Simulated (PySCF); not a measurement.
# C₄H₆S₂Si: a tour of settings

Which settings matter for C₄H₆S₂Si (`C#C[C@@H]1CS[SiH2]S1`)?

Computed with PySCF 2.14.0, with density-fitted response routines of our own, on a single molecule, in the gas phase or a continuum. Atoms count from 0, in the outputs and in this text.

## 1. The molecule as given

13 atoms, charge 0, multiplicity 1; geometry from: GFN2-xTB.

Bonds of the start (Å): C0–C1 1.20, C1–C2 1.44, C2–C3 1.52, C3–S4 1.83, S4–Si5 2.14, Si5–S6 2.14, S6–C2 1.85, C0–H7 1.05, C2–H8 1.09, C3–H9 1.09, C3–H10 1.09, Si5–H11 1.45, Si5–H12 1.45.

## 2. Spin-spin couplings: KT3/pcseg-1

Job settings and geometry (Å):

```
{"job": {"kind": "j", "xc": "KT3", "basis": "pcseg-1"}, "charge": 0, "multiplicity": 1}
C      2.402961    -0.856889     0.264732
C      1.561475    -0.158238    -0.222290
C      0.477803     0.617336    -0.772031
C     -0.253325     1.418850     0.292475
S     -1.041450     0.337668     1.538583
Si    -1.661255    -1.186202     0.165071
S     -0.721051    -0.500390    -1.632042
H      3.170103    -1.439756     0.679407
H      0.850126     1.286919    -1.553593
H      0.443915     2.054324     0.838583
H     -1.030822     2.035343    -0.159264
H     -3.093977    -1.153850    -0.058602
H     -1.108892    -2.454630     0.601243
```

Level: KT3/pcseg-1 indirect spin-spin coupling, non-relativistic, gas phase.

On the command line:

```bash
$ OMP_NUM_THREADS=1 python probes_run.py task.json out
```

The driver reads the jobs from task.json and runs them one after another.

The log of the run:

```text
coarse grid: 12936 points
cycle   1  E = -1252.1963143383  dE =  8.257e-01  |g| = 4.172e-01  |ddm| = 4.321e+00
cycle   2  E = -1252.1721643673  dE =  2.415e-02  |g| = 5.028e-01  |ddm| = 1.529e+00
cycle   3  E = -1252.2488626782  dE = -7.670e-02  |g| = 9.974e-02  |ddm| = 9.048e-01
cycle   4  E = -1252.2506089427  dE = -1.746e-03  |g| = 7.182e-02  |ddm| = 1.761e-01
cycle   5  E = -1252.2519047434  dE = -1.296e-03  |g| = 1.570e-02  |ddm| = 8.170e-02
cycle   6  E = -1252.2519782292  dE = -7.349e-05  |g| = 4.593e-03  |ddm| = 3.232e-02
cycle   7  E = -1252.2519843892  dE = -6.160e-06  |g| = 1.334e-03  |ddm| = 9.004e-03
final grid: 112488 points
cycle   8  E = -1252.3317487809  dE = -5.364e-05  |g| = 7.209e-03  |ddm| = 9.651e-02
cycle   9  E = -1252.3317142981  dE =  3.448e-05  |g| = 1.270e-02  |ddm| = 3.198e-02
cycle  10  E = -1252.3317625518  dE = -4.825e-05  |g| = 3.138e-03  |ddm| = 2.256e-02
cycle  11  E = -1252.3317649661  dE = -2.414e-06  |g| = 1.057e-03  |ddm| = 3.880e-03
cycle  12  E = -1252.3317652655  dE = -2.994e-07  |g| = 1.955e-04  |ddm| = 1.287e-03
cycle  13  E = -1252.3317652766  dE = -1.106e-08  |g| = 3.872e-05  |ddm| = 3.404e-04
cycle  14  E = -1252.3317652771  dE = -4.502e-10  |g| = 1.129e-05  |ddm| = 9.227e-05
converged SCF energy = -1252.3317652771

Indirect spin-spin couplings (Hz)
  i      j    bonds     total        FC       PSO       DSO        SD
  0 C    1 C    1    171.869   167.016     4.711     0.142         -
  0 C    2 C    2      7.427     7.541    -0.016    -0.098         -
  0 C    3 C    3      3.444     3.553    -0.069    -0.041         -
  0 C    4 S    4      0.184     0.164     0.022    -0.003         -
  0 C    5 Si   4      0.195     0.156     0.029     0.009     0.001
  0 C    6 S    3      1.187     1.404    -0.205    -0.011         -
  0 C    7 H    1    241.003   241.812    -1.355     0.546         -
  0 C    8 H    3      5.764     5.523     0.632    -0.391         -
  0 C   10 H    4      1.746     1.836     0.302    -0.393         -
  1 C    2 C    1     76.365    77.926    -1.880     0.320         -
  1 C    3 C    2     -3.168    -3.161    -0.085     0.078         -
  1 C    4 S    3      0.214     0.256    -0.056     0.014         -
  1 C    5 Si   3     -0.615    -0.646     0.037    -0.025     0.019
  1 C    6 S    2     -0.543    -0.193    -0.365     0.015         -
  1 C    7 H    2     34.902    31.714     4.310    -1.121         -
  1 C    8 H    2     -9.467    -9.409    -0.121     0.063         -
  1 C    9 H    3      1.851     1.640    -0.026     0.236         -
  1 C   10 H    3      9.160     9.228     0.262    -0.330         -
  1 C   11 H    4     -0.382    -0.144     0.096    -0.334         -
  1 C   12 H    4      0.358     0.290    -0.071     0.139         -
  2 C    3 C    1     39.287    39.900    -0.924     0.311         -
  2 C    4 S    2     -0.495     0.192    -0.700     0.013         -
  2 C    5 Si   2      0.246    -0.116     0.340    -0.031     0.053
  2 C    6 S    1     -8.275    -9.450     1.117     0.058         -
  2 C    7 H    3      3.802     3.929     0.271    -0.398         -
  2 C    8 H    1    164.151   162.786     0.129     1.237         -
  2 C    9 H    2      0.383     0.144     0.142     0.097         -
  2 C   10 H    2     -0.678    -0.794    -0.012     0.128         -
  2 C   11 H    3      1.636     1.886     0.074    -0.323         -
  2 C   12 H    3      0.407     0.536    -0.003    -0.126         -
  3 C    4 S    1     -8.707    -9.708     0.950     0.051         -
  3 C    5 Si   2      0.519     0.152     0.326    -0.020     0.060
  3 C    6 S    2      0.066     0.683    -0.629     0.012         -
  3 C    7 H    4     -2.288    -2.167     0.115    -0.236         -
  3 C    8 H    2     -0.032    -0.259     0.162     0.065         -
  3 C    9 H    1    149.840   148.671     0.122     1.047         -
  3 C   10 H    1    155.370   154.166     0.131     1.072         -
  3 C   11 H    3      1.630     1.807     0.024    -0.202         -
  3 C   12 H    3      0.288     0.506     0.091    -0.309         -
  4 S    5 Si   1     17.093    14.333     4.355    -0.022    -1.573
  4 S    8 H    3      1.346     1.545    -0.092    -0.107         -
  4 S    9 H    2      5.554     5.317     0.241    -0.004         -
  4 S   10 H    2      0.162     0.261    -0.092    -0.008         -
  4 S   11 H    2      2.677     2.794    -0.064    -0.052         -
  4 S   12 H    2      5.971     6.077    -0.068    -0.039         -
  5 Si   6 S    1     17.010    14.186     4.438    -0.023    -1.591
  5 Si   8 H    3     -8.646    -8.801    -0.144     0.299     0.001
  5 Si   9 H    3    -10.002   -10.153    -0.149     0.297     0.004
  5 Si  10 H    3      0.245     0.019     0.138     0.020     0.068
  5 Si  11 H    1   -243.975  -244.025     1.225    -0.366    -0.809
  5 Si  12 H    1   -253.727  -253.765     1.250    -0.377    -0.835
  6 S    7 H    4     -0.868    -0.788    -0.013    -0.067         -
  6 S    8 H    2      5.428     5.257     0.163     0.008         -
  6 S    9 H    3      1.830     2.019    -0.081    -0.108         -
  6 S   10 H    3     -0.103     0.001    -0.136     0.033         -
  6 S   11 H    2      6.456     6.623    -0.132    -0.035         -
  6 S   12 H    2      2.044     2.184    -0.091    -0.049         -
  7 H    8 H    4     -3.638    -3.172     0.993    -1.459         -
  7 H    9 H    5     -0.168     0.091     0.412    -0.671         -
  7 H   10 H    5     -0.757    -0.234     0.851    -1.374         -
  7 H   11 H    6     -0.756    -0.083     0.416    -1.089         -
  7 H   12 H    6      0.158     0.012     0.059     0.086         -
  8 H    9 H    3      1.539     1.215     0.461    -0.137         -
  8 H   10 H    3      2.583     2.050     0.211     0.323         -
  8 H   11 H    4     -1.315    -0.456     0.636    -1.495         -
  8 H   12 H    4     -0.856    -0.036     0.745    -1.565         -
  9 H   10 H    2    -12.000   -12.085     1.880    -1.794         -
  9 H   11 H    4     -0.753     0.129     0.708    -1.589         -
  9 H   12 H    4     -1.245    -0.447     0.617    -1.415         -
 10 H   12 H    4     -1.011     0.131     0.611    -1.753         -
 11 H   12 H    2     24.670    26.443     0.585    -2.357         -
```

Run time: 19 s. Hardware: 1 thread of Arm Neoverse V2, shared host; peak memory 0.49 GiB.

This basis has no tight s functions, so the Fermi-contact terms are rough.

Couplings of 1 Hz or more, nine at most for each number of bonds (isotopes 13C, 1H, 33S, 29Si):

```tsv
pair	bonds	J (Hz)	Fermi contact (Hz)	dihedral (°)
Si5–H12	1	-253.7	-253.8	–
Si5–H11	1	-244.0	-244.0	–
C0–H7	1	241.0	241.8	–
C0–C1	1	171.9	167.0	–
C2–H8	1	164.2	162.8	–
C3–H10	1	155.4	154.2	–
C3–H9	1	149.8	148.7	–
C1–C2	1	76.4	77.9	–
C2–C3	1	39.3	39.9	–
C1–H7	2	34.9	31.7	–
H11–H12	2	24.7	26.4	–
H9–H10	2	-12.0	-12.1	–
C1–H8	2	-9.5	-9.4	–
C0–C2	2	7.4	7.5	–
S6–H11	2	6.5	6.6	–
S4–H12	2	6.0	6.1	–
S4–H9	2	5.6	5.3	–
S6–H8	2	5.4	5.3	–
Si5–H9	3	-10.0	-10.2	-159
C1–H10	3	9.2	9.2	177
Si5–H8	3	-8.6	-8.8	-163
C0–H8	3	5.8	5.5	–
C2–H7	3	3.8	3.9	–
C0–C3	3	3.4	3.6	–
H8–H10	3	2.6	2.0	54
C1–H9	3	1.9	1.6	56
S6–H9	3	1.8	2.0	178
H7–H8	4	-3.6	-3.2	–
C3–H7	4	-2.3	-2.2	–
C0–H10	4	1.7	1.8	–
H8–H11	4	-1.3	-0.5	–
H9–H12	4	-1.2	-0.4	–
H10–H12	4	-1.0	0.1	–
```

The spin-dipole term was solved for some atoms only; pairs without it lack that part.

The response was solved for the nuclei of C, H, Si alone, so couplings that need other nuclei can be missing.

Quadrupole couplings from the field gradients of the same density:

```tsv
atom	isotope	eQq/h (MHz)	η
S6	33S	38.5	0.78
S4	33S	38.3	0.74
```

## 3. Shielding tensors: mPW1PW91/pcSseg-1

Settings changed since step 2:

```diff
@@ -1,2 +1,2 @@
-{"job": {"kind": "j", "xc": "KT3", "basis": "pcseg-1"}, "charge": 0, "multiplicity": 1}
+{"job": {"kind": "nmr", "xc": "mPW1PW91", "basis": "pcSseg-1", "pop": false, "scf": {"aux": "def2-universal-jfit", "max_cycle": 79}}, "charge": 0, "multiplicity": 1}
 C      2.402961    -0.856889     0.264732
```

With the program's defaults for keys left out, this is: GIAO mPW1PW91/pcSseg-1 NMR shielding, non-relativistic, gas phase.

The log of the run:

```text
final grid: 112488 points
cycle   1  E = -1240.2288385186  dE =  9.488e-01  |g| = 4.081e-01  |ddm| = 3.711e+00
cycle   2  E = -1240.2300572302  dE = -1.219e-03  |g| = 3.923e-01  |ddm| = 1.067e+00
cycle   3  E = -1240.2653762079  dE = -3.532e-02  |g| = 1.319e-01  |ddm| = 5.450e-01
cycle   4  E = -1240.2687200716  dE = -3.344e-03  |g| = 6.328e-02  |ddm| = 1.473e-01
cycle   5  E = -1240.2696943171  dE = -9.742e-04  |g| = 8.876e-03  |ddm| = 5.681e-02
cycle   6  E = -1240.2697120941  dE = -1.778e-05  |g| = 3.147e-03  |ddm| = 1.447e-02
cycle   7  E = -1240.2697145331  dE = -2.439e-06  |g| = 8.125e-04  |ddm| = 4.774e-03
cycle   8  E = -1240.2697147190  dE = -1.860e-07  |g| = 1.800e-04  |ddm| = 1.367e-03
cycle   9  E = -1240.2697147277  dE = -8.663e-09  |g| = 4.596e-05  |ddm| = 3.023e-04
cycle  10  E = -1240.2697147282  dE = -5.559e-10  |g| = 9.621e-06  |ddm| = 8.898e-05
converged SCF energy = -1240.2697147282

GIAO shielding tensors (ppm)
atom      isotropic    diamagn.    paramagn.     s11        s22        s33       span
  0 C      101.814     257.070    -155.256     29.909     49.374    226.160    196.251
  1 C      100.463     264.961    -164.498    -10.409      9.995    301.802    312.211
  2 C      141.036     246.234    -105.197    113.562    152.478    157.068     43.505
  3 C      138.685     249.280    -110.595    106.812    142.336    166.907     60.095
  4 S      650.212    1055.648    -405.436    452.586    608.973    889.076    436.490
  5 Si     342.269     876.952    -534.683    289.343    346.824    390.641    101.298
  6 S      527.641    1055.667    -528.027    307.685    409.347    865.890    558.205
  7 H       29.650      34.289      -4.639     24.494     24.982     39.475     14.982
  8 H       27.614      28.458      -0.844     23.148     24.358     35.336     12.188
  9 H       28.598      29.368      -0.770     22.493     26.540     36.762     14.268
 10 H       28.856      30.185      -1.328     22.797     26.765     37.007     14.210
 11 H       26.361      27.581      -1.220     22.352     23.124     33.608     11.256
 12 H       26.288      28.118      -1.830     22.704     22.852     33.308     10.604
```

Run time: 14 s. Hardware: 1 thread of Arm Neoverse V2, shared host; peak memory 0.64 GiB.

The run ended normally, but its values are not to be used for the molecule: the fitting basis def2-universal-jfit is not made for Coulomb and exchange fitting here.

(Continued in part 2 of 2.)
